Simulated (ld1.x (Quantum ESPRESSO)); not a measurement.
# Br, PAW: a sweep of the radius of the local potential, part 2 of 3

One potential is built and tested. Then the radius of the local potential is changed, to learn what it costs or gains.

ld1.x (Quantum ESPRESSO) 7.5; first potential LDA (PZ), fully relativistic. The steps go on from the part before.

## 3. Configuration tests

File Br.test.in:

```
 &input
   title='Br', zed=35., rel=2, dft='PZ', iswitch=2,
   config='[Ar] 3d10 4s2 4p3', rel_dist='average'
 /
 &test
   file_pseudo='Br.UPF', nconf=8,
   configts(1)='3s2 3p6 3d10 4s2 4p3',
   configts(2)='3s2 3p6 3d10 4s2 4p5',
   configts(3)='3s2 3p6 3d10 4s2 4p4',
   configts(4)='3s2 3p6 3d10 4s2 4p2',
   configts(5)='3s2 3p5 3d10 4s2 4p5',
   configts(6)='3s2 3p6 3d10 4s1 4p5',
   configts(7)='3s2 3p6 3d10 4s2 4p1',
   configts(8)='3s2 3p6 3d9 4s2 4p6'
 /
```

Command:

```console
$ ld1.x < Br.test.in > Br.test.out
```

Br.test.out, the pseudopotential blocks:

```text
     ---------------------- Testing the pseudopotential ----------------------

     Br
     dirac relativistic calculation

     atomic number is 35.00   valence charge is 25.00
     dft =SLA  PZ   NOGX NOGC   lsd =0 sic =0 latt =0  beta=0.20 tr2=1.0E-14
     mesh =1213 r(mesh) =  98.95369 xmin = -7.00 dx = 0.01250

     n l  j  nl             e AE (Ry)       e PS (Ry)    De AE-PS (Ry)
     1 0 0.5 3S   1( 2.00)      -19.20042      -19.20056        0.00014
     2 1 0.5 3P   1( 2.00)      -14.83965      -14.83974        0.00010
     2 1 1.5 3P   1( 4.00)      -14.33612      -14.33625        0.00013
     3 2 1.5 3D   1( 4.00)       -6.73962       -6.73969        0.00007
     3 2 2.5 3D   1( 6.00)       -6.65947       -6.65955        0.00008
     2 0 0.5 4S   1( 2.00)       -3.09128       -3.09126       -0.00003
     3 1 0.5 4P   1( 1.00)       -2.12243       -2.12232       -0.00011
     3 1 1.5 4P   1( 2.00)       -2.07356       -2.07356        0.00000

     eps = 2.8E-15  iter =  8

     Etot =   -5203.961981 Ry,   -2601.980991 Ha,  -70803.509741 eV
     Etotps =  -938.327043 Ry,    -469.163522 Ha,  -12766.589797 eV

     Ekin =     911.739428 Ry,     455.869714 Ha,   12404.846867 eV
     Encl =   -2317.930329 Ry,   -1158.965164 Ha,  -31537.048733 eV
     Ehrt =     644.113641 Ry,     322.056821 Ha,    8763.612540 eV
     Ecxc =    -176.249784 Ry,     -88.124892 Ha,   -2398.000471 eV
     (Ecc =      -0.945594 Ry,      -0.472797 Ha,     -12.865458 eV)

     ---------------------- End of pseudopotential test ----------------------

     ---------------------- Testing the pseudopotential ----------------------

     Br
     [...]
     n l  j  nl             e AE (Ry)       e PS (Ry)    De AE-PS (Ry)
     1 0 0.5 3S   1( 2.00)      -17.42646      -17.42656        0.00009
     2 1 0.5 3P   1( 2.00)      -13.06606      -13.06603       -0.00003
     2 1 1.5 3P   1( 4.00)      -12.56301      -12.56304        0.00003
     3 2 1.5 3D   1( 4.00)       -4.97000       -4.96968       -0.00033
     3 2 2.5 3D   1( 6.00)       -4.89011       -4.88980       -0.00031
     2 0 0.5 4S   1( 2.00)       -1.49313       -1.49313        0.00000
     3 1 0.5 4P   1( 1.67)       -0.61382       -0.61377       -0.00005
     3 1 1.5 4P   1( 3.33)       -0.57636       -0.57639        0.00003

     eps = 1.2E-15  iter = 23

     Etot =   -5206.583271 Ry,   -2603.291635 Ha,  -70839.174199 eV
     Etotps =  -940.948313 Ry,    -470.474157 Ha,  -12802.253995 eV
     dEtot_ae =      -2.621289 Ry
     dEtot_ps =      -2.621270 Ry,   Delta E=      -0.000019 Ry

     [...]
     ---------------------- End of pseudopotential test ----------------------

     ---------------------- Testing the pseudopotential ----------------------

     Br
     [...]
     n l  j  nl             e AE (Ry)       e PS (Ry)    De AE-PS (Ry)
     1 0 0.5 3S   1( 2.00)      -18.25115      -18.25125        0.00010
     2 1 0.5 3P   1( 2.00)      -13.89063      -13.89064        0.00001
     2 1 1.5 3P   1( 4.00)      -13.38742      -13.38747        0.00006
     3 2 1.5 3D   1( 4.00)       -5.79318       -5.79299       -0.00019
     3 2 2.5 3D   1( 6.00)       -5.71320       -5.71302       -0.00018
     2 0 0.5 4S   1( 2.00)       -2.24787       -2.24787       -0.00001
     3 1 0.5 4P   1( 1.33)       -1.32509       -1.32501       -0.00008
     3 1 1.5 4P   1( 2.67)       -1.28208       -1.28211        0.00003

     eps = 8.6E-15  iter = 17

     Etot =   -5205.648786 Ry,   -2602.824393 Ha,  -70826.459891 eV
     Etotps =  -940.013826 Ry,    -470.006913 Ha,  -12789.539647 eV
     dEtot_ae =      -1.686805 Ry
     dEtot_ps =      -1.686783 Ry,   Delta E=      -0.000022 Ry

     [...]
     ---------------------- End of pseudopotential test ----------------------

     ---------------------- Testing the pseudopotential ----------------------

     Br
     [...]
     n l  j  nl             e AE (Ry)       e PS (Ry)    De AE-PS (Ry)
     1 0 0.5 3S   1( 2.00)      -20.25471      -20.25496        0.00025
     2 1 0.5 3P   1( 2.00)      -15.89352      -15.89379        0.00028
     2 1 1.5 3P   1( 4.00)      -15.38948      -15.38976        0.00028
     3 2 1.5 3D   1( 4.00)       -7.78960       -7.79009        0.00049
     3 2 2.5 3D   1( 6.00)       -7.70920       -7.70969        0.00049
     2 0 0.5 4S   1( 2.00)       -4.00470       -4.00465       -0.00004
     3 1 0.5 4P   1( 0.67)       -2.98882       -2.98867       -0.00015
     3 1 1.5 4P   1( 1.33)       -2.93375       -2.93372       -0.00003

     eps = 9.5E-15  iter = 19

     Etot =   -5201.446208 Ry,   -2600.723104 Ha,  -70769.280908 eV
     Etotps =  -935.811332 Ry,    -467.905666 Ha,  -12732.361798 eV
     dEtot_ae =       2.515773 Ry
     dEtot_ps =       2.515712 Ry,   Delta E=       0.000061 Ry

     [...]
     ---------------------- End of pseudopotential test ----------------------

     ---------------------- Testing the pseudopotential ----------------------

     Br
     [...]
     n l  j  nl             e AE (Ry)       e PS (Ry)    De AE-PS (Ry)
     1 0 0.5 3S   1( 2.00)      -19.24934      -19.25459        0.00525  !
     2 1 0.5 3P   1( 1.67)      -14.88286      -14.88849        0.00563  !
     2 1 1.5 3P   1( 3.33)      -14.36768      -14.37296        0.00527  !
     3 2 1.5 3D   1( 4.00)       -6.74749       -6.74985        0.00236
     3 2 2.5 3D   1( 6.00)       -6.66353       -6.66572        0.00219
     2 0 0.5 4S   1( 2.00)       -2.44857       -2.44842       -0.00015
     3 1 0.5 4P   1( 1.67)       -1.46481       -1.46486        0.00005
     3 1 1.5 4P   1( 3.33)       -1.41502       -1.41515        0.00013

     eps = 3.4E-15  iter = 23

     Etot =   -5192.965544 Ry,   -2596.482772 Ha,  -70653.895593 eV
     Etotps =  -927.327817 Ry,    -463.663909 Ha,  -12616.937707 eV
     dEtot_ae =      10.996437 Ry
     dEtot_ps =      10.999226 Ry,   Delta E=      -0.002789 Ry

     [...]
     ---------------------- End of pseudopotential test ----------------------

     ---------------------- Testing the pseudopotential ----------------------

     Br
     [...]
     n l  j  nl             e AE (Ry)       e PS (Ry)    De AE-PS (Ry)
     1 0 0.5 3S   1( 2.00)      -18.36701      -18.36692       -0.00008
     2 1 0.5 3P   1( 2.00)      -14.00590      -14.00568       -0.00021
     2 1 1.5 3P   1( 4.00)      -13.50253      -13.50238       -0.00015
     3 2 1.5 3D   1( 4.00)       -5.90641       -5.90549       -0.00092
     3 2 2.5 3D   1( 6.00)       -5.82632       -5.82542       -0.00090
     2 0 0.5 4S   1( 1.00)       -2.30833       -2.30828       -0.00005
     3 1 0.5 4P   1( 1.67)       -1.37379       -1.37372       -0.00007
     3 1 1.5 4P   1( 3.33)       -1.32940       -1.32943        0.00003

     eps = 2.6E-15  iter = 13

     Etot =   -5204.690942 Ry,   -2602.345471 Ha,  -70813.427752 eV
     Etotps =  -939.056007 Ry,    -469.528003 Ha,  -12776.507850 eV
     dEtot_ae =      -0.728960 Ry
     dEtot_ps =      -0.728963 Ry,   Delta E=       0.000003 Ry

     [...]
     ---------------------- End of pseudopotential test ----------------------

     ---------------------- Testing the pseudopotential ----------------------

     Br
     [...]
     n l  j  nl             e AE (Ry)       e PS (Ry)    De AE-PS (Ry)
     1 0 0.5 3S   1( 2.00)      -21.40170      -21.40218        0.00047
     2 1 0.5 3P   1( 2.00)      -17.03990      -17.04048        0.00058
     2 1 1.5 3P   1( 4.00)      -16.53513      -16.53569        0.00055
     3 2 1.5 3D   1( 4.00)       -8.93070       -8.93182        0.00113
     3 2 2.5 3D   1( 6.00)       -8.84994       -8.85106        0.00112
     2 0 0.5 4S   1( 2.00)       -4.97549       -4.97543       -0.00006
     3 1 0.5 4P   1( 0.33)       -3.91216       -3.91196       -0.00020
     3 1 1.5 4P   1( 0.67)       -3.85053       -3.85047       -0.00006

     eps = 1.3E-15  iter = 19

     Etot =   -5198.038881 Ry,   -2599.019441 Ha,  -70722.921863 eV
     Etotps =  -932.404096 Ry,    -466.202048 Ha,  -12686.003998 eV
     dEtot_ae =       5.923100 Ry
     dEtot_ps =       5.922947 Ry,   Delta E=       0.000153 Ry

     [...]
     ---------------------- End of pseudopotential test ----------------------

     ---------------------- Testing the pseudopotential ----------------------

     Br
     [...]
     n l  j  nl             e AE (Ry)       e PS (Ry)    De AE-PS (Ry)
     1 0 0.5 3S   1( 2.00)      -18.36177      -18.36194        0.00017
     2 1 0.5 3P   1( 2.00)      -13.99386      -13.99369       -0.00017
     2 1 1.5 3P   1( 4.00)      -13.47857      -13.47829       -0.00028
     3 2 1.5 3D   1( 3.60)       -5.88116       -5.87149       -0.00967  !
     3 2 2.5 3D   1( 5.40)       -5.79704       -5.78724       -0.00981  !
     2 0 0.5 4S   1( 2.00)       -1.65558       -1.65478       -0.00081
     3 1 0.5 4P   1( 2.00)       -0.71361       -0.71367        0.00006
     3 1 1.5 4P   1( 4.00)       -0.66954       -0.66963        0.00009

     eps = 4.5E-15  iter = 26

     Etot =   -5201.846529 Ry,   -2600.923265 Ha,  -70774.727550 eV
     Etotps =  -936.215335 Ry,    -468.107667 Ha,  -12737.858542 eV
     dEtot_ae =       2.115452 Ry
     dEtot_ps =       2.111708 Ry,   Delta E=       0.003744 Ry

     [...]
     ---------------------- End of pseudopotential test ----------------------
```

The tests as a table, with energies relative to 3s2 3p6 3d10 4s2 4p3.

```csv
valence configuration,charge,ΔE all-electron (eV),error AE − PS (meV)
3s2 3p6 3d10 4s2 4p5,0,-35.664,-0.3
3s2 3p6 3d10 4s2 4p4,+1,-22.950,-0.3
3s2 3p6 3d10 4s2 4p2,+3,34.229,+0.8
3s2 3p5 3d10 4s2 4p5,+1,149.614,-38
3s2 3p6 3d10 4s1 4p5,+1,-9.918,0.0
3s2 3p6 3d10 4s2 4p1,+4,80.588,+2.1
3s2 3p6 3d9 4s2 4p6,0,28.782,+51
```

## 4. Logarithmic derivatives

Taken from the files of the generation run. The phase is arctan(r·u′/u) with u = r·R, unwrapped, with energies in Ry. A pole is an energy at which the radial function vanishes at the test radius. The pseudo phase is shifted by a multiple of π to meet the all-electron one at the reference energy. Levels narrower than the energy grid can be missing from the poles. The last column is the largest difference on the grid between −1 and +1 Ry.

| channel | radius (bohr) | reference (Ry) | poles AE | poles PS | window around the reference with phases within 0.05 rad (Ry) | largest difference near zero (rad) |
| --- | --- | --- | --- | --- | --- | --- |
| s | 1.21 | -3.09 | -18.82 | -18.82 | the whole range | 0.002 |
| p1/2 | 1.21 | -2.12 | -14.35 | -14.35 | the whole range | 0.001 |
| p3/2 | 1.21 | -2.07 | -13.79 | -13.79 | the whole range | 0.001 |
| d3/2 | 1.21 | -6.74 | -5.95 | -5.95, -0.21 | below -1.8 | 2.846 |
| d5/2 | 1.21 | -6.66 | -5.85 | -5.85, -0.09 | below -1.7 | 2.842 |

Phases (rad) along the scan:

```tsv
E (Ry)	d3/2 AE	d3/2 PS	p1/2 AE	p1/2 PS
-21.00	1.374	1.360	1.341	1.341
-19.80	1.367	1.353	1.324	1.324
-18.60	1.359	1.344	1.300	1.300
-17.40	1.349	1.335	1.255	1.255
-16.20	1.338	1.323	1.120	1.119
-15.00	1.325	1.310	-1.085	-1.085
-13.80	1.308	1.293	-1.665	-1.665
-12.60	1.287	1.272	-1.747	-1.747
-11.40	1.257	1.242	-1.789	-1.789
-10.20	1.209	1.195	-1.822	-1.822
-9.00	1.111	1.097	-1.853	-1.854
-7.80	0.713	0.696	-1.888	-1.889
-6.60	-1.308	-1.308	-1.930	-1.930
-5.40	-1.664	-1.665	-1.982	-1.983
-4.20	-1.771	-1.771	-2.054	-2.054
-3.00	-1.839	-1.843	-2.157	-2.157
-1.80	-1.903	-1.944	-2.319	-2.319
-0.60	-1.976	-3.883	-2.591	-2.591
0.60	-2.073	-4.920	-3.040	-3.041
1.80	-2.220	-5.008	-3.583	-3.586
3.00	-2.466	-5.066	-3.988	-3.991
4.20	-2.900	-5.120	-4.228	-4.231
```

## 5. Changed: radius of the local potential (bohr) = 0.64

File Br.in:

```
 &input
   title='Br', zed=35., rel=2, dft='PZ', iswitch=3,
   config='[Ar] 3d10 4s2 4p3', rel_dist='average',
   nld=5, rlderiv=1.20, eminld=-21.0, emaxld=5.0, deld=0.1
 /
 &inputp
   pseudotype=3, lpaw=.true., tm=.true., lloc=-1, rcloc=0.64,
   nlcc=.true., new_core_ps=.true., rcore=0.55,
   which_augfun='BESSEL', rmatch_augfun=0.60,
   file_pseudopw='Br.UPF', file_wfcaegen='ae.wfc', file_wfcncgen='nc.wfc', file_beta='beta', file_chi='chi', file_wfcusgen='us.wfc'
 /
6
3S  1  0   2.00   0.00  0.75  0.80  0.0
4S  2  0   2.00   0.00  0.75  0.80  0.0
3P  2  1   6.00   0.00  0.75  0.85  0.0
4P  3  1   3.00   0.00  0.75  0.85  0.0
3D  3  2  10.00   0.00  0.80  1.10  0.0
3D  3  2   0.00  -4.15  0.80  1.10  0.0
 &test
   configts(1)='3s2 3p6 3d10 4s2 4p3'
 /
```

Command:

```console
$ ld1.x < Br.in > Br.out
```

Output in Br.out (without the banner and most projector matrices):

```text
     Program LD1 v.7.5
     [... all-electron run as in step 2 ...]


     --------------------- Generating PAW atomic setup --------------------

      Generating local potential from pseudized AE potential:
      Matching radius rcloc =   0.6400

      Local pseudo, rcloc= 0.634 Estimated cut-off energy=    59.73 Ry

      Computing core charge for nlcc:

       r > 0.55 : true rho core
      Core charge pseudized with two Bessel functions
      Integrated core pseudo-charge :   0.50

     Fully relativistic calculation: |psi|^2

     Wfc 3S LC norm =  0.99923456 SC norm =  0.00076494 missing  0.00000050
     Speed at rcutus      1.737 a.u.,  v/c =  0.012678,  (v/c)^2 = -0.00016072

     Wfc 4S LC norm =  0.99987152 SC norm =  0.00011598 missing  0.00001251
     Speed at rcutus      1.049 a.u.,  v/c =  0.007656,  (v/c)^2 =  0.00005861

     Wfc 3P LC norm =  0.99928437 SC norm =  0.00071528 missing  0.00000035
     Speed at rcutus      0.961 a.u.,  v/c =  0.007013,  (v/c)^2 = -0.00004918

     Wfc 3P LC norm =  0.99930486 SC norm =  0.00069394 missing  0.00000120
     Speed at rcutus      0.824 a.u.,  v/c =  0.006012,  (v/c)^2 = -0.00003615

     Wfc 4P LC norm =  0.99990214 SC norm =  0.00009543 missing  0.00000243
     Speed at rcutus      1.004 a.u.,  v/c =  0.007328,  (v/c)^2 =  0.00005370

     Wfc 4P LC norm =  0.99990491 SC norm =  0.00007471 missing  0.00002037
     Speed at rcutus      0.911 a.u.,  v/c =  0.006647,  (v/c)^2 =  0.00004419

     Wfc 3D LC norm =  0.99942474 SC norm =  0.00057505 missing  0.00000021
     Speed at rcutus      0.626 a.u.,  v/c =  0.004565,  (v/c)^2 =  0.00002084

     Wfc 3D LC norm =  0.99943055 SC norm =  0.00056540 missing  0.00000405
     Speed at rcutus      0.648 a.u.,  v/c =  0.004731,  (v/c)^2 =  0.00002238
      Wfc-us  3S rcutus= 0.794  Estimated cut-off energy=    83.13 Ry
      Wfc-us  4S rcutus= 0.794  Estimated cut-off energy=   162.46 Ry
      Wfc-us  3P rcutus= 0.856  Estimated cut-off energy=   114.19 Ry
      Wfc-us  3P rcutus= 0.856  Estimated cut-off energy=   113.82 Ry
      Wfc-us  4P rcutus= 0.856  Estimated cut-off energy=   211.81 Ry
      Wfc-us  4P rcutus= 0.856  Estimated cut-off energy=   209.67 Ry
      Wfc-us  3D rcutus= 1.099  Estimated cut-off energy=    99.47 Ry
      Wfc-us  3D rcutus= 1.099  Estimated cut-off energy=    99.40 Ry
      Wfc-us  3D rcutus= 1.099  Estimated cut-off energy=   167.45 Ry
      Wfc-us  3D rcutus= 1.099  Estimated cut-off energy=   166.27 Ry

     Required augmentation: BESSEL   radius:    0.600000
     Suggested rho cutoff for augmentation: 272.79 Ry

     Estimated PAW energy = -938.327790 Ryd

     The PAW screened D coefficients
    38.96516    15.93627     0.00000     0.00000     0.00000     0.00000
     0.00000     0.00000     0.00000     0.00000
    15.93627     6.44958     0.00000     0.00000     0.00000     0.00000
     0.00000     0.00000     0.00000     0.00000
     0.00000     0.00000     0.58738     0.00000     3.44280     0.00000
     0.00000     0.00000     0.00000     0.00000
     0.00000     0.00000     0.00000     1.39510     0.00000     3.24929
     0.00000     0.00000     0.00000     0.00000
     0.00000     0.00000     3.44280     0.00000     1.47509     0.00000
     0.00000     0.00000     0.00000     0.00000
     0.00000     0.00000     0.00000     3.24929     0.00000     1.37295
     0.00000     0.00000     0.00000     0.00000
     0.00000     0.00000     0.00000     0.00000     0.00000     0.00000
    -6.06687     0.00000    -2.52801     0.00000
     0.00000     0.00000     0.00000     0.00000     0.00000     0.00000
     0.00000    -5.97085     0.00000    -2.53870
     0.00000     0.00000     0.00000     0.00000     0.00000     0.00000
    -2.52801     0.00000    -2.34686     0.00000
     0.00000     0.00000     0.00000     0.00000     0.00000     0.00000
     0.00000    -2.53870     0.00000    -2.17328

     The PAW descreened D coefficients (US)
     7.61990     2.30786     0.00000     0.00000     0.00000     0.00000
     0.00000     0.00000     0.00000     0.00000
     2.30786     0.46006     0.00000     0.00000     0.00000     0.00000
     0.00000     0.00000     0.00000     0.00000
     0.00000     0.00000    11.64639     0.00000    -1.74533     0.00000
     0.00000     0.00000     0.00000     0.00000
     0.00000     0.00000     0.00000    10.67549     0.00000    -1.28179
     0.00000     0.00000     0.00000     0.00000
     0.00000     0.00000    -1.74533     0.00000    -4.06657     0.00000
     0.00000     0.00000     0.00000     0.00000
     0.00000     0.00000     0.00000    -1.28179     0.00000    -3.24785
     0.00000     0.00000     0.00000     0.00000
     0.00000     0.00000     0.00000     0.00000     0.00000     0.00000
    41.93942     0.00000    15.21714     0.00000
     0.00000     0.00000     0.00000     0.00000     0.00000     0.00000
     0.00000    41.59341     0.00000    15.91623
     0.00000     0.00000     0.00000     0.00000     0.00000     0.00000
    15.21714     0.00000    -1.27040     0.00000
     0.00000     0.00000     0.00000     0.00000     0.00000     0.00000
     0.00000    15.91623     0.00000     0.60900

     ------------------- End of pseudopotential generation -------------------

     [... all-electron run as in step 2 ...]


     Computing logarithmic derivative in   1.20734
     Computing logarithmic derivative in   1.20734
     Computing the partial wave expansion
     R is outside the sphere for l=    0 j= 0.50
     R is outside the sphere for l=    0 j= 0.50
     R is outside the sphere for l=    1 j= 0.50
     R is outside the sphere for l=    1 j= 0.50
     R is outside the sphere for l=    1 j= 1.50
     R is outside the sphere for l=    1 j= 1.50
     R is outside the sphere for l=    2 j= 1.50
     R is outside the sphere for l=    2 j= 1.50
     R is outside the sphere for l=    2 j= 2.50
     R is outside the sphere for l=    2 j= 2.50

     ---------------------- Testing the pseudopotential ----------------------

     Br
     dirac relativistic calculation

     atomic number is 35.00   valence charge is 25.00
     dft = SLA  PZ   NOGX NOGC   lsd =0 sic =0 latt =0  beta=0.20 tr2=1.0E-14
     mesh =1213 r(mesh) =  98.95369 xmin = -7.00 dx = 0.01250

     n l  j  nl             e AE (Ry)       e PS (Ry)    De AE-PS (Ry)
     1 0 0.5 3S   1( 2.00)      -19.20042      -19.20056        0.00014
     2 1 0.5 3P   1( 2.00)      -14.83965      -14.83974        0.00010
     2 1 1.5 3P   1( 4.00)      -14.33612      -14.33625        0.00013
     3 2 1.5 3D   1( 4.00)       -6.73962       -6.73969        0.00007
     3 2 2.5 3D   1( 6.00)       -6.65947       -6.65955        0.00008
     2 0 0.5 4S   1( 2.00)       -3.09128       -3.09126       -0.00003
     3 1 0.5 4P   1( 1.00)       -2.12243       -2.12232       -0.00011
     3 1 1.5 4P   1( 2.00)       -2.07356       -2.07356        0.00000

     eps = 5.8E-16  iter =  6

     Etot =   -5203.961981 Ry,   -2601.980991 Ha,  -70803.509741 eV
     Etotps =  -938.327044 Ry,    -469.163522 Ha,  -12766.589815 eV

     Ekin =     911.739830 Ry,     455.869915 Ha,   12404.852334 eV
     Encl =   -2317.930693 Ry,   -1158.965347 Ha,  -31537.053692 eV
     Ehrt =     644.113616 Ry,     322.056808 Ha,    8763.612196 eV
     Ecxc =    -176.249797 Ry,     -88.124899 Ha,   -2398.000653 eV
     (Ecc =      -0.945594 Ry,      -0.472797 Ha,     -12.865458 eV)

     ---------------------- End of pseudopotential test ----------------------
```

It took 1.8 s on 1 thread, shared host. (Generation and the later configuration tests together.)

The new file went through the configuration test as well (its log is not shown).

The tests as a table, with energies relative to 3s2 3p6 3d10 4s2 4p3.

| valence configuration | charge | ΔE all-electron (eV) | error AE − PS (meV) |
| --- | --- | --- | --- |
| 3s2 3p6 3d10 4s2 4p5 | 0 | -35.664 | -0.5 |
| 3s2 3p6 3d10 4s2 4p4 | +1 | -22.950 | -0.4 |
| 3s2 3p6 3d10 4s2 4p2 | +3 | 34.229 | +0.7 |
| 3s2 3p5 3d10 4s2 4p5 | +1 | 149.614 | -28 |
| 3s2 3p6 3d10 4s1 4p5 | +1 | -9.918 | -0.1 |
| 3s2 3p6 3d10 4s2 4p1 | +4 | 80.588 | +1.7 |
| 3s2 3p6 3d9 4s2 4p6 | 0 | 28.782 | +29 |

Compared with the first run, the largest test error goes from +51 to +29 meV and the phase difference near zero goes from 2.85 to 0.08 rad.

(Part 2 of 3 ends here.)
